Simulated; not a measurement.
Run this with the program's Python interface and show what comes out.

`ch4albo2.xyz`
```text
9

B     1.47480    1.34320   -0.85480
O     0.44420    0.77490    0.07590
C    -0.22540   -0.44040   -0.17190
O     0.09970   -1.09970   -1.20820
Al   -1.45920   -1.13590    1.15580
H     1.92800    2.43910   -0.60120
H     1.73630    0.85340   -1.87700
H    -2.16510   -2.50340    0.91770
H    -1.74490   -0.27750    2.54650
```

The script, `run_bde.py`:
```python
# -*- coding: utf-8 -*-
import dft

BASIS = '6-31G*'
XC = 'PBE0'


def energy_of(molecule, charge=0, unpaired=0):
    calc = molecule.calculation().basis(gaussian=BASIS).functional(XC)
    if charge:
        calc = calc.charge(charge)
    if unpaired:
        calc = calc.spin('collinear', total=unpaired)
    return calc.run().report['free_energy_ev']

def without(molecule, index):
    rest = dft.Crystal.molecule()
    for i, site in enumerate(molecule.cartesian_sites):
        if i != index:
            rest = rest.atom(site.symbol, site.position_ang)
    return rest


def main():
    mol = dft.Crystal.molecule_from_extxyz('ch4albo2.xyz')

    whole = energy_of(mol, 0)
    hydrogen = energy_of(dft.Crystal.molecule().atom('H', (0, 0, 0)), 0, 1)
    print(f'E(molecule) = {whole:.5f} eV, E(H) = {hydrogen:.5f} eV')
    for index in [6, 8]:
        radical = energy_of(without(mol, index), 0, 1)
        print(f'H{index}: homolysis {96.485332 * (radical + hydrogen - whole):.1f} kJ/mol')


if __name__ == '__main__':
    main()
```

```console
$ python run_bde.py
E(molecule) = -12458.39788 eV, E(H) = -13.58146 eV
H6: homolysis 451.1 kJ/mol
H8: homolysis 347.2 kJ/mol
```

Caveats:
- Total energies depend on the basis set; only differences at equal settings carry meaning.
- The geometry is a force-field or estimated start, not a minimum of this method, and the basis set is short of its limit. All parts are taken at fixed geometry, without zero-point energy.
- Wall time of the script: 14 s on 1 thread of Arm Neoverse V1, on a shared host, peak memory 0.27 GiB.

(A comment or docstring line of the script was reworded after the run, the code is as it ran; lines on the test bed's own set-up are left out of the output.)
